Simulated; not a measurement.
# Ti2RuO6: further runs on a relaxed guess

Aim: for this structure of Ti2RuO6, see whether it has a gap, which orbitals make up the states near it and how charge is shared, tighten the relaxation and test it by its phonons.

Computed with an electronic-structure code (DFT PBE, scalar-relativistic, plane waves, PAW, unless a step's input says otherwise).

### Step 1. The system as given

Symmetry: C2, No. 5, monoclinic system. The conventional cell has a = 9.699 Å, b = 5.756 Å, c = 6.309 Å, α = 90.00°, β = 91.60°, γ = 90.00°. Around Ti (site symmetry 1) lie 4 O at 1.81 to 1.84 Å. Ru (site symmetry 2) is surrounded by 4 O at 1.85 to 1.86 Å. O (site symmetry 1) has 2 Ti at 1.81 to 1.84 Å as nearest neighbours. O (site symmetry 1) is surrounded by 1 Ti at 1.82 Å and 1 Ru at 1.86 Å. O (site symmetry 1) has 1 Ti at 1.84 Å and 1 Ru at 1.85 Å as nearest neighbours.

Coordinates:

```xyz
9
Lattice="4.8495 -2.8782 -0.0410 4.8495 2.8782 -0.0410 -0.1229 0.0000 6.3074" Properties=species:S:1:pos:R:3 pbc="T T T"
Ti    7.1256    1.4851    0.9733
Ti    2.4504    1.4851    5.2520
Ru    4.7880   -0.0398    3.1127
O     2.0548    0.1439    0.0854
O     3.5611   -1.1641    2.2841
O     4.0344    0.9941    4.4445
O     6.0150   -1.1641    3.9412
O     5.5416    0.9941    1.7808
O     7.5213    0.1439    6.1399
```

The cell was relaxed beforehand at this level, from a generated guess; it needn't be the stable form of this composition. At a tolerance of 0.02 Å it has space group C2 (No. 5); it has 19.56 Å³/atom, an uncorrected energy of -2.09 eV/atom over the elements.

### Step 2. Electronic structure at the relaxed geometry

input.yaml reads:

```yaml
crystal:
  lattice:
    - [4.8494949014, -2.8781784092, -0.0410284659]
    - [4.8494949014, 2.8781784092, -0.0410284659]
    - [-0.1229144855, 0.0, 6.3074111185]
  atoms:
    - { symbol: Ti, position: [0.4787639016, 0.9947466028, 0.1638993311] }
    - { symbol: Ti, position: [0.0052533972, 0.5212360984, 0.8361006689] }
    - { symbol: Ru, position: [0.5069193437, 0.4930806563, 0.5] }
    - { symbol: O, position: [0.1870664116, 0.2370617887, 0.0163037313] }
    - { symbol: O, position: [0.5740330418, 0.1695871695, 0.3669719884] }
    - { symbol: O, position: [0.2522702384, 0.5976573765, 0.7101799557] }
    - { symbol: O, position: [0.8304128305, 0.4259669582, 0.6330280116] }
    - { symbol: O, position: [0.4023426235, 0.7477297616, 0.2898200443] }
    - { symbol: O, position: [0.7629382113, 0.8129335884, 0.9836962687] }
basis:
  ecutwfc: 420
kpoints:
  mp_grid: { grid: [8, 8, 6] }
  band_path:
    path:
      - [[0.0, 0.0, 0.0], [-0.33812325, 0.33812325, 0.0]]
      - [[-0.66187675, -0.33812325, 0.0], [-0.5, -0.5, 0.0], [0.0, 0.0, 0.0], [-0.5, -0.5, 0.5], [-0.66566245, -0.33433755, 0.5]]
      - [[-0.33433755, 0.33433755, 0.5], [0.0, 0.0, 0.5], [0.0, 0.0, 0.0]]
      - [[-0.5, 0.0, 0.5], [0.0, 0.0, 0.0], [-0.5, 0.0, 0.0]]
    npoints: 14
hamiltonian:
  xc: pbe
scf:
  occupations: { method: gaussian, width: 0.01 }
  n_extra_bands: 22
output:
  forces: true
  stress: true
  eigenvalues: true
  populations: true
  dos: { projected: true, de: 0.02, nscf_kmesh: { grid: [10, 10, 8] } }
  bader: true
  write_density: true
  write_potential: true
  elf: true
  volumetric_format: npy
```

On the command line:

```
> dft run input.yaml --threads 4 --pin off --max-ram 8192MiB --backend cpu --events-out ev --progress --plain --runs-dir out
```

Log:

```text
Warning: RAYON_NUM_THREADS=4 ignored (pool sized by the plan → 4); use --threads N
scf.n_extra_bands = 22 over 38 filled bands (N_el = 76.0): the run solves 60 bands
Engine: dft, aarch64-unknown-linux-gnu
Pseudopotentials: kind: paw
Pseudopotential: Ti, paw, valence charge 12, recommended cutoff 420 eV (normal), Ti.paw
Pseudopotential: Ru, paw, valence charge 16, recommended cutoff 420 eV (normal), Ru.paw
Pseudopotential: O, paw, valence charge 6, recommended cutoff 420 eV (normal), O.paw
Functional definition: PBE
  parameter kappa = 0.804
  parameter beta = 0.06672455060314922
  exchange = pbe_x(kappa = kappa, mu = beta*pi^2/3)
  correlation = pbe_c(beta = beta)
Crystal: 9 atoms, lattice volume = 176.045 Å³
Basis set: ecut = 420 eV, 3455 PW (Γ), exchange–correlation on 80×80×90 points (8 copies of the dense FFT grid, shifted against one another)
Bands: 60, of which v1, the nominal top of the filled ones, is band 38 counted from 1 (37 counted from 0)
Symmetry: 2 space group operations
Space group: C2 (ITA 5), of the structure as read, at distance tolerance 5.6e-5 Å
k-points: 114 of 384 (time reversal used)
Non-local potential: Ti, projectors of the file, l = 0: 3, l = 1: 2, l = 2: 3, l = 3: 1
Non-local potential: Ru, projectors of the file, l = 0: 3, l = 1: 2, l = 2: 2, l = 3: 1
Non-local potential: O, projectors of the file, l = 0: 2, l = 1: 2, l = 2: 1
PAW form: soft (Blöchl's): semilocal exchange-correlation on the pseudo side does not see the compensation charge
PAW one-centre angular grid: Ti, 590 points (default); XC on 64 Gauss nodes
PAW one-centre angular grid: Ru, 590 points (default); XC on 64 Gauss nodes
PAW one-centre angular grid: O, 110 points (default); XC on 64 Gauss nodes
Initial density: superposition of atomic densities (neutral atoms: chi_scale 0, normalization atom), corrected by the library's trained network
Initial wavefunctions: pseudopotential atomic-orbital guess
Functional: x = pbe(κ = 0.804, μ = 0.2195149727645171), c = pbe(β = 0.06672455060314922)
SCF iter   1: F=—  HF=-14286.691667 eV  |F-HF|=—  |Δ(HF+E_count)|=         —  Δρ=1.34e-2  dr2=1.00e-1  ethr=1.77e-3  ⟨swp⟩=6.3  Hψ=24854  notcnv=0  defer=1186
preconditioner: auto → Resta (q_TF=auto, 2.372 Å⁻¹)  ε∞=3.6  [insulator: Δε(μ)=0.234 eV  Ē_g=12.458 eV  σ=0.010 eV  W_gap=1.00  n_scr=34 (ndim 8)  ℏωp=20.2 eV  f_vac=0.338  D(μ)=0.00/eV (n_scr^D=0)  ε∞_Penn≈3.6]
SCF iter   2: F=—  HF=-14286.682737 eV  |F-HF|=—  |Δ(HF+E_count)|=   8.93e-3  Δρ=7.29e-3  dr2=3.12e-2  ethr=1.32e-4  ⟨swp⟩=2.0  Hψ=8534  notcnv=0  defer=1840
SCF iter   3: F=—  HF=-14286.682463 eV  |F-HF|=—  |Δ(HF+E_count)|=   2.74e-4  Δρ=3.61e-3  dr2=2.47e-2  ethr=4.10e-5  ⟨swp⟩=2.0  Hψ=8759  notcnv=0  defer=1840
SCF iter   4: F=—  HF=-14286.680063 eV  |F-HF|=—  |Δ(HF+E_count)|=   2.40e-3  Δρ=8.89e-4  dr2=1.29e-3  ethr=3.24e-5  ⟨swp⟩=2.0  Hψ=7386  notcnv=0  defer=1840
SCF iter   5: F=—  HF=-14286.679957 eV  |F-HF|=—  |Δ(HF+E_count)|=   1.06e-4  Δρ=3.39e-4  dr2=1.66e-4  ethr=1.70e-6  ⟨swp⟩=2.0  Hψ=9137  notcnv=0  defer=1840
SCF iter   6: F=—  HF=-14286.680022 eV  |F-HF|=—  |Δ(HF+E_count)|=   6.48e-5  Δρ=1.89e-4  dr2=7.01e-5  ethr=2.19e-7  ⟨swp⟩=2.0  Hψ=7352  notcnv=0  defer=1840
SCF iter   7: F=—  HF=-14286.680122 eV  |F-HF|=—  |Δ(HF+E_count)|=   1.01e-4  Δρ=6.22e-5  dr2=8.36e-6  ethr=9.22e-8  ⟨swp⟩=2.5  Hψ=9195  notcnv=0  defer=1840
SCF iter   8: F=—  HF=-14286.680127 eV  |F-HF|=—  |Δ(HF+E_count)|=   4.10e-6  Δρ=1.73e-5  dr2=8.77e-7  ethr=1.10e-8  ⟨swp⟩=2.0  Hψ=7025  notcnv=0  defer=1840
SCF iter   9: F=—  HF=-14286.680127 eV  |F-HF|=—  |Δ(HF+E_count)|=   7.16e-7  Δρ=9.95e-6  dr2=2.22e-7  ethr=1.15e-9  ⟨swp⟩=2.0  Hψ=7310  notcnv=0  defer=1840
SCF iter  10: F=—  HF=-14286.680127 eV  |F-HF|=—  |Δ(HF+E_count)|=   7.18e-8  Δρ=9.53e-6  dr2=1.59e-7  ethr=1.32e-10  ⟨swp⟩=14.9  Hψ=47776  notcnv=0
SCF iter  11: F=-14286.680127 eV  HF=-14286.680127 eV  |F-HF|=8.05e-9  |Δ(HF+E_count)|=   2.36e-9  Δρ=3.83e-6  dr2=2.39e-8  ethr=1.32e-10  ⟨swp⟩=6.4  Hψ=33640  notcnv=0
SCF 1 converged in 11 iterations: F = -14286.680127 eV  dr2 = 2.39e-8
NSCF: frozen V_eff on 130 k-points
NSCF: frozen V_eff on 227 k-points
SCF converged after 11 iterations
Free energy (F): -14286.680127 eV
Harris-Foulkes:  -14286.680127 eV  (|F-HF|=8.05e-9)
Internal energy: -14286.680127 eV  (E = F + TS)
E sigma→0 (E₀):  -14286.680127 eV
Fermi energy:    4.037179 eV
--- Per-component energies (eV) ---
  E_band       = -1144.180311
  E_kinetic    = 2099.043617
  E_local      = -9310.247326  (includes V_loc(G=0)·N_el)
  E_nonlocal   = 642.133999
  E_hartree    = 3618.161560
  E_xc         = -822.310054
  E_vxc        = -1039.414494  (∫ρ·V_xc dr)
  E_paw        = -6500.942170  (= ΣΔE_a)
  E_vpaw       = -772.035387  (= ΣTr[D̂ρ^β])
  E_aug_tail   = 0.014414  (compensation charges beyond the density's cutoff)
  E_ewald      = -4012.534167
  E_smearing   = -0.000000  (= −TS)
  E_closure    = 0.000000  (closes the sum)
  Σ components = -14286.680127   (vs F -14286.680127, Δ=0.00e0)
--- Forces (eV/Å), atoms counted from 1 ---
  atom   1  Ti    -0.00093977     0.00090921     0.00024140
  atom   2  Ti     0.00093977     0.00090921    -0.00024140
  atom   3  Ru    -0.00000000    -0.00594102     0.00000000
  atom   4  O      0.00254568    -0.00163977    -0.00288996
  atom   5  O     -0.00443631     0.00080426    -0.00226876
  atom   6  O     -0.00464754     0.00292634     0.00200152
  atom   7  O      0.00443631     0.00080426     0.00226876
  atom   8  O      0.00464754     0.00292634    -0.00200152
  atom   9  O     -0.00254568    -0.00163977     0.00288996
  max |Σ_I F_I| component: 5.91e-5 eV/Å
--- Stress (GPa, compression-positive) ---
       -0.011400       0.000000      -0.012113
        0.000000      -0.015847      -0.000000
       -0.012112      -0.000000      -0.008883
  P = ⅓ Tr σ = -0.0120 GPa (-0.120 kbar)
--- Band table (eV; the first three rows and the last of 114) ---
  k-point 0: bands = ["-70.3937", "-53.6333", "-53.6279", "-40.5174", "-40.4393", "-40.3588", "-30.0873", "-30.0594", "-30.0153", "-30.0069", "-29.9708", "-29.9388", "-15.0268", "-14.6978", "-14.5837", "-14.5708", "-14.0467", "-13.7821", "-2.7658", "-2.6185", "-2.5116", "-2.0632", "-1.8333", "-1.6107", "-1.1968", "-1.1264", "-0.8627", "-0.3176", "-0.0499", "0.2278", "0.2702", "0.3195", "0.4189", "0.7492", "0.8062", "1.2633", "3.1806", "3.6983", "4.2276", "4.6582", "4.9610", "5.6946", "5.9200", "6.5277", "6.7113", "7.0505", "7.2028", "7.3039", "7.3231", "8.6492", "8.8871", "8.9464", "11.1658", "11.1758", "12.6838", "12.6969", "13.2195", "13.4667", "14.1668", "14.2412"]
  k-point 1: bands = ["-70.3937", "-53.6333", "-53.6279", "-40.5174", "-40.4393", "-40.3588", "-30.0873", "-30.0593", "-30.0153", "-30.0069", "-29.9709", "-29.9388", "-15.0143", "-14.7147", "-14.5845", "-14.5701", "-14.0424", "-13.7821", "-2.7657", "-2.6325", "-2.5086", "-2.0604", "-1.8336", "-1.5787", "-1.1929", "-1.1415", "-0.8089", "-0.3636", "-0.0776", "0.0000", "0.1398", "0.3701", "0.6468", "0.7640", "0.9095", "1.3002", "3.2303", "3.6063", "4.2231", "4.5818", "4.8703", "5.6636", "5.9610", "6.5919", "6.8597", "7.1165", "7.1667", "7.3857", "7.4414", "8.5510", "8.8340", "8.8921", "10.1468", "11.8833", "12.7439", "12.9822", "13.2807", "13.5223", "14.1978", "14.4817"]
  k-point 2: bands = ["-70.3937", "-53.6333", "-53.6279", "-40.5174", "-40.4393", "-40.3588", "-30.0873", "-30.0591", "-30.0154", "-30.0068", "-29.9711", "-29.9388", "-14.9843", "-14.7532", "-14.5857", "-14.5688", "-14.0340", "-13.7821", "-2.7659", "-2.6567", "-2.5032", "-2.0614", "-1.8278", "-1.5034", "-1.1845", "-1.1702", "-0.6876", "-0.4342", "-0.3475", "-0.0597", "0.0667", "0.3378", "0.6651", "0.9844", "1.0938", "1.3736", "3.3323", "3.4417", "4.1785", "4.4400", "4.7039", "5.6124", "6.0325", "6.7331", "7.0056", "7.2284", "7.3818", "7.6146", "7.6741", "8.3088", "8.7075", "8.7662", "9.1315", "12.1045", "12.9468", "13.4235", "13.5263", "13.6839", "14.3827", "14.4968"]
  k-point 113: bands = ["-70.3937", "-53.6333", "-53.6279", "-40.5175", "-40.4393", "-40.3588", "-30.0874", "-30.0590", "-30.0156", "-30.0072", "-29.9709", "-29.9389", "-14.8304", "-14.7524", "-14.7397", "-14.5597", "-14.0333", "-13.7878", "-2.8036", "-2.5731", "-2.4783", "-2.0760", "-1.7020", "-1.3542", "-1.2328", "-0.8873", "-0.7550", "-0.6335", "-0.5142", "-0.3804", "0.0531", "0.2496", "0.4414", "0.7039", "0.9274", "1.2550", "3.5046", "3.9308", "4.9242", "4.9519", "5.3117", "5.6250", "5.7776", "6.4733", "6.7342", "7.0213", "7.1526", "7.5171", "8.1338", "8.6911", "8.7624", "9.7811", "9.7972", "10.2040", "10.3907", "12.5891", "12.7827", "13.1004", "13.1159", "15.7781"]
--- Löwdin populations: 9 sites ---
  site symbol       q [e]
     0     Ti     10.6793
     1     Ti     10.6793
     2     Ru     14.5776
     3      O      6.6440
     4      O      6.6079
     5      O      6.6149
     6      O      6.6079
     7      O      6.6149
     8      O      6.6440
  spilling = 0.004343 (of n_electrons = 76.000000)
--- Bader charges: 9 sites ---
  site symbol  charge [e]  shift [e]
     0     Ti      2.1582     0.0081
     1     Ti      2.1582     0.0081
     2     Ru      1.7792     0.0094
     3      O     -1.1102     0.0043
     4      O     -0.9692     0.0043
     5      O     -0.9684     0.0042
     6      O     -0.9692     0.0043
     7      O     -0.9684     0.0042
     8      O     -1.1102     0.0043
  estimated error of the sums over rays = 4.5e-4 e
```

Run time: 2.2 min. Hardware: 4 threads of Arm Neoverse V2, shared host; peak memory 1.7 GiB.

Site by site:

| atom | Löwdin electrons | Bader charge (e) | Bader volume (Å³) |
| --- | --- | --- | --- |
| Ti1 | 10.68 | +2.16 | 9.4 |
| Ti2 | 10.68 | +2.16 | 9.4 |
| Ru3 | 14.58 | +1.78 | 15.7 |
| O4 | 6.64 | -1.11 | 21.5 |
| O5 | 6.61 | -0.97 | 19.7 |
| O6 | 6.62 | -0.97 | 20.1 |
| O7 | 6.61 | -0.97 | 19.7 |
| O8 | 6.62 | -0.97 | 20.1 |
| O9 | 6.64 | -1.11 | 21.5 |

The Löwdin counts miss 0.33 of the 76 electrons, which the atomic orbitals do not span, so they are no charges.

From bands.tsv, the levels nearest the gap at the path's corners, in eV from the valence-band top:

```tsv
point	band 35	band 36	band 37	band 38	band 39	band 40	band 41	band 42
Γ	-3.12	-2.67	-0.75	-0.23	0.30	0.73	1.03	1.76
C	-2.98	-2.78	-0.52	-0.26	0.72	0.76	1.08	2.34
C2	-2.98	-2.78	-0.52	-0.26	0.72	0.76	1.08	2.34
Y2	-2.81	-2.52	-0.40	-0.11	0.48	0.73	1.25	2.12
Γ	-3.12	-2.67	-0.75	-0.23	0.30	0.73	1.03	1.76
M2	-3.00	-2.68	-0.43	0.00	0.99	1.02	1.38	1.69
D	-3.11	-3.00	-0.30	-0.09	0.85	0.89	1.12	2.06
D2	-3.11	-3.00	-0.30	-0.09	0.85	0.89	1.12	2.06
A	-2.73	-2.52	-0.58	-0.53	0.21	0.44	0.69	1.66
Γ	-3.12	-2.67	-0.75	-0.23	0.30	0.73	1.03	1.76
L2	-3.09	-2.96	-0.37	-0.23	0.68	0.83	0.94	2.26
Γ	-3.12	-2.67	-0.75	-0.23	0.30	0.73	1.03	1.76
V2	-2.92	-2.83	-0.58	-0.44	0.57	0.83	1.16	2.34
```

Highest filled and lowest empty level along the path:

```
distance (1/Å)  highest filled (eV)  lowest empty (eV)
          0.00                -0.23               0.30
          0.21                -0.28               0.32
          0.42                -0.39               0.43
          0.63                -0.33               0.63
          0.76                -0.24               0.73
          0.86                -0.18               0.63
          0.97                -0.14               0.53
          1.07                -0.11               0.48
          1.23                -0.17               0.51
          1.42                -0.32               0.58
          1.60                -0.25               0.38
          1.80                -0.24               0.30
          2.03                -0.34               0.48
          2.26                -0.20               0.76
          2.49                -0.01               0.97
          2.62                -0.01               0.99
          2.73                -0.02               0.97
          2.83                -0.06               0.91
          2.91                -0.09               0.85
          3.12                -0.20               0.64
          3.32                -0.35               0.39
          3.53                -0.50               0.23
          3.71                -0.53               0.22
          3.85                -0.45               0.26
          3.99                -0.30               0.29
          4.14                -0.23               0.30
          4.31                -0.27               0.66
          4.54                -0.37               0.48
          4.77                -0.28               0.32
          4.98                -0.24               0.30
          5.16                -0.29               0.38
          5.34                -0.38               0.52
          5.53                -0.44               0.57
```

Counts of states by energy window (eV from the valence-band top), total and by projection:

| from | to | total | Ti 3d | Ru 4d | O 2p |
| --- | --- | --- | --- | --- | --- |
| -6 | -5 | 8.21 | 1.19 | 1.40 | 5.28 |
| -5 | -4 | 8.07 | 1.23 | 0.23 | 6.42 |
| -4 | -3 | 9.88 | 0.73 | 0.19 | 8.77 |
| -3 | -2 | 2.88 | 0.08 | 0.03 | 2.73 |
| -2 | -1 | 0.00 | 0.00 | 0.00 | 0.00 |
| -1 | 0 | 3.99 | 0.53 | 2.10 | 1.26 |
| 0 | 1 | 5.02 | 1.15 | 2.28 | 1.15 |
| 1 | 2 | 1.84 | 0.82 | 0.51 | 0.39 |
| 2 | 3 | 7.06 | 4.95 | 0.34 | 1.35 |
| 3 | 4 | 6.77 | 4.04 | 0.25 | 1.43 |
| 4 | 5 | 6.84 | 3.64 | 0.19 | 1.80 |
| 5 | 6 | 1.53 | 0.06 | 0.01 | 0.09 |

Below -6 eV lie 43 or so more states.

Axes a, b and c in the maps are those of this run's conventional cell (a, b, c = 9.699, 5.756, 6.309 Å).

Density in a lattice plane of the grid's cell (edges 9.70 and 6.31 Å, at 0.025 of the third edge), which holds O.

Ten even steps from '0' (0.00 e/Å³) to '9' (9.92 e/Å³):
```
000012100000000000342000
000000000000000000000000
000000000000000000000000
000000000000000000000000
000000000000100000000000
000000000003640000000000
000000000017971000000000
000000000004630000000000
000000000000100000000000
000000000000000000000000
000000000000000000000000
000000000000000000000000
000024300000000000121000
000037400000000000473000
```
Columns run along the first of these edges and rows up along the second, over one cell in 24 and 14 even steps from the bottom left corner. Atoms in the plane (fractional): O at (0.21, 0.02), O at (0.79, 0.98).

ELF in the same plane.

Values, 8 rows by 12 columns:
```
0.00 0.12 0.66 0.57 0.07 0.29 0.11 0.01 0.25 0.79 0.79 0.22
0.00 0.02 0.03 0.02 0.32 0.71 0.25 0.05 0.07 0.08 0.11 0.01
0.00 0.10 0.12 0.01 0.17 0.27 0.56 0.15 0.20 0.04 0.00 0.00
0.00 0.01 0.02 0.01 0.09 0.64 0.35 0.64 0.09 0.01 0.02 0.01
0.00 0.00 0.00 0.04 0.20 0.15 0.56 0.27 0.17 0.01 0.12 0.10
0.00 0.01 0.11 0.08 0.07 0.05 0.25 0.71 0.32 0.02 0.03 0.02
0.00 0.22 0.79 0.79 0.25 0.01 0.11 0.29 0.07 0.57 0.66 0.12
0.00 0.45 0.77 0.69 0.48 0.01 0.00 0.01 0.48 0.69 0.77 0.45
```
Columns run along the first of these edges and rows up along the second, over one cell in 12 and 8 even steps from the bottom left corner. Atoms in the plane (fractional): O at (0.21, 0.02), O at (0.79, 0.98).

Both are smooth fields of the valence electrons: close to the nuclei they are not physical.

Maxima of ELF outside the ion cores: 0.86 beside O, off the lines to its neighbours, 0.6 Å from O; 0.82 in the shell around O, 0.6 Å from O.

### Step 3. Changed: scf.algorithm direct_min

Changes to input.yaml since step 2:

```diff
@@ -19,9 +19,2 @@
   mp_grid: { grid: [8, 8, 6] }
-  band_path:
-    path:
-      - [[0.0, 0.0, 0.0], [-0.33812325, 0.33812325, 0.0]]
-      - [[-0.66187675, -0.33812325, 0.0], [-0.5, -0.5, 0.0], [0.0, 0.0, 0.0], [-0.5, -0.5, 0.5], [-0.66566245, -0.33433755, 0.5]]
-      - [[-0.33433755, 0.33433755, 0.5], [0.0, 0.0, 0.5], [0.0, 0.0, 0.0]]
-      - [[-0.5, 0.0, 0.5], [0.0, 0.0, 0.0], [-0.5, 0.0, 0.0]]
-    npoints: 14
 hamiltonian:
@@ -30,13 +23,6 @@
   occupations: { method: gaussian, width: 0.01 }
-  n_extra_bands: 22
+  algorithm: direct_min
 output:
   forces: true
+  eigenvalues: true
   stress: true
-  eigenvalues: true
-  populations: true
-  dos: { projected: true, de: 0.02, nscf_kmesh: { grid: [10, 10, 8] } }
-  bader: true
-  write_density: true
-  write_potential: true
-  elf: true
-  volumetric_format: npy
```

On the command line:

```
> dft run input.yaml --threads 4 --pin off --max-ram 8192MiB --backend cpu --events-out ev --progress --plain --runs-dir out
```

Log, shortened:

```text
Warning: RAYON_NUM_THREADS=4 ignored (pool sized by the plan → 4); use --threads N
[...]
Pseudopotentials: kind: paw
Pseudopotential: Ti, paw, valence charge 12, recommended cutoff 420 eV (normal), Ti.paw
Pseudopotential: Ru, paw, valence charge 16, recommended cutoff 420 eV (normal), Ru.paw
Pseudopotential: O, paw, valence charge 6, recommended cutoff 420 eV (normal), O.paw
Functional definition: PBE
[...]
Crystal: 9 atoms, lattice volume = 176.045 Å³
[...]
  atom   5  O     -0.00442373     0.00080306    -0.00222759
  atom   6  O     -0.00466207     0.00296280     0.00201179
  atom   7  O      0.00442373     0.00080306     0.00222759
  atom   8  O      0.00466207     0.00296280    -0.00201179
[...]
--- Stress (GPa, compression-positive) ---
       -0.011160       0.000000      -0.011933
        0.000000      -0.015919      -0.000000
       -0.011932      -0.000000      -0.008706
  P = ⅓ Tr σ = -0.0119 GPa (-0.119 kbar)
--- Band table (eV; the first three rows and the last of 114) ---
[...]
```

It took 77 s on 4 threads of Arm Neoverse V2, shared host; peak memory 1.9 GiB.

| run | ending | energy change | pressure (GPa) | gap (eV) | force (eV/Å) | cycles | time |
| --- | --- | --- | --- | --- | --- | --- | --- |
| step 2 | converged | 0 | 0.0 | 0.21 | 0.01 | 11 | 2.2 min |
| variant | converged | 0.0 meV/atom | 0.0 | 0.21 | 0.01 | 7 | 77 s |

With the changed solver the energy agrees within 0.5 meV/atom.

[end of part 1 of 4]
